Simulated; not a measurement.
# IrRu (R-3m): band structure, by script

Computed with an electronic-structure code through its Python package. Level of theory: DFT LDA, plane waves, PAW.

## 1. The structure

Symmetry: R-3m, No. 166, trigonal system. Conventional cell: a = 2.696 Å, b = 2.696 Å, c = 13.277 Å, α = 90.00°, β = 90.00°, γ = 120.00°. Ru (site symmetry -3m) is surrounded by 6 Ru at 2.70 Å and 6 Ir at 2.71 Å. Ir (site symmetry -3m) has 6 Ir at 2.70 Å and 6 Ru at 2.71 Å as nearest neighbours.

irru.xyz, read by the script:

```xyz
2
Lattice="1.34814291 0.77835067 4.42578263 -1.34814291 0.77835067 4.42578263 0.0 -1.55670134 4.42578263" Properties=species:S:1:pos:R:3 pbc="T T T"
Ru    0.00000000    0.00000000    6.63867395
Ir    0.00000000    0.00000000    0.00000000
```

## 2. The code

The input, irru.py:

```python
"""Band structure of IrRu."""

import dft as az
from ase.data import atomic_numbers
import numpy as np
import spglib

SMEARING = "gaussian"
SIGMA = 0.1
XC = "lda"
K_DENSITY = 3.1
N_EMPTY = 10


def main() -> None:
    xtal = az.Crystal.from_extxyz("irru.xyz")

    # high-symmetry points in fractions of the reciprocal vectors
    path = [
        ("H_0", (0.5, -0.18729, 0.18729)),
        ("L", (0.5, 0.0, 0.0)),
        ("G", (0.0, 0.0, 0.0)),
        ("S_0", (0.34364, -0.34364, 0.0)),
    ]
    job = (
        xtal.calculation()
        .occupations(SMEARING, width=SIGMA)
        .functional(XC)
        .pseudopotentials("paw")
        .kpoints(density=K_DENSITY)
        .band_structure([point for _, point in path], intervals=6)
        .scf(extra_bands=N_EMPTY)
    )
    session = job.session()
    planned = session.plan(threads=1)
    res = planned.execute()
    report = res.report

    print(f"free energy      {report['free_energy_ev']:.5f} eV")
    print(f"per atom         {report['free_energy_ev'] / len(res.lattice.sites):.5f} eV")
    print(f"SCF iterations   {report['n_iterations']}  (converged: {report['converged']})")

    print(len(report["kpoints_frac"]), "irreducible k-points (fractions, weight)")
    for k, weight in list(zip(report["kpoints_frac"], report["kweights"]))[:8]:
        print("  {:8.4f} {:8.4f} {:8.4f}".format(*k), f"{weight:10.6f}")

    spg_cell = (res.lattice.cell_ang, [s.position_frac for s in res.lattice.sites], [atomic_numbers[s.symbol] for s in res.lattice.sites])
    # the group found depends on the tolerance
    found = spglib.get_symmetry_dataset(spg_cell, symprec=1e-3)
    print(found.international, found.number, "point group", found.pointgroup)
    for site, letter, group in zip(res.lattice.sites, found.wyckoffs, found.site_symmetry_symbols):
        print(f"  {site.symbol:2s} Wyckoff {letter}  site symmetry {group}")

    bands = res.band_structure()
    fermi = bands.fermi_energy_ev
    print(f"zero of the bands: {fermi:.3f} eV, the Fermi level found on the SCF mesh")
    for spin, channel in enumerate(bands.channels):
        levels = channel.eigenvalues_ev - fermi
        crossing = [b for b in range(levels.shape[1]) if levels[:, b].min() < 0 < levels[:, b].max()]
        print(f"channel {spin}: bands that cross the Fermi level on this path:", [b + 1 for b in crossing] or "none")
        shown = crossing or sorted(np.argsort(np.abs(levels).min(axis=0))[:2])
        for k, row in zip(bands.kpoints_frac, levels[:, shown]):
            print(f"{k[0]:7.3f} {k[1]:7.3f} {k[2]:7.3f}  ", " ".join(f"{e:8.3f}" for e in row))


if __name__ == "__main__":
    main()
```

## 3. What the engine is handed

The package turns the script's settings into the engine's input:

```yaml
crystal:
  lattice:
    - [1.34814291, 0.77835067, 4.42578263]
    - [-1.34814291, 0.77835067, 4.42578263]
    - [0.0, -1.55670134, 4.42578263]
  atoms:
    - { symbol: Ru, position: [0.5000000003765813, 0.5000000003765813, 0.5000000003765813] }
    - { symbol: Ir, position: [0.0, 0.0, 0.0] }
kpoints:
  mp_grid:
    kspacing: 0.3225806451612903
  band_path:
    path:
      - [0.5, -0.18729, 0.18729]
      - [0.5, 0.0, 0.0]
      - [0.0, 0.0, 0.0]
      - [0.34364, -0.34364, 0.0]
    npoints: 6
hamiltonian:
  xc: lda
  pseudopotentials:
    kind: paw
scf:
  n_extra_bands: 10
  occupations:
    method: gaussian
    width: 0.1
```

## 4. Launch

Launch:

```
$ python irru.py
```

Q: Estimate wall time and peak memory on 1 thread of Arm Neoverse V1, shared host.

About 4.3 s, with a peak of 0.39 GiB.
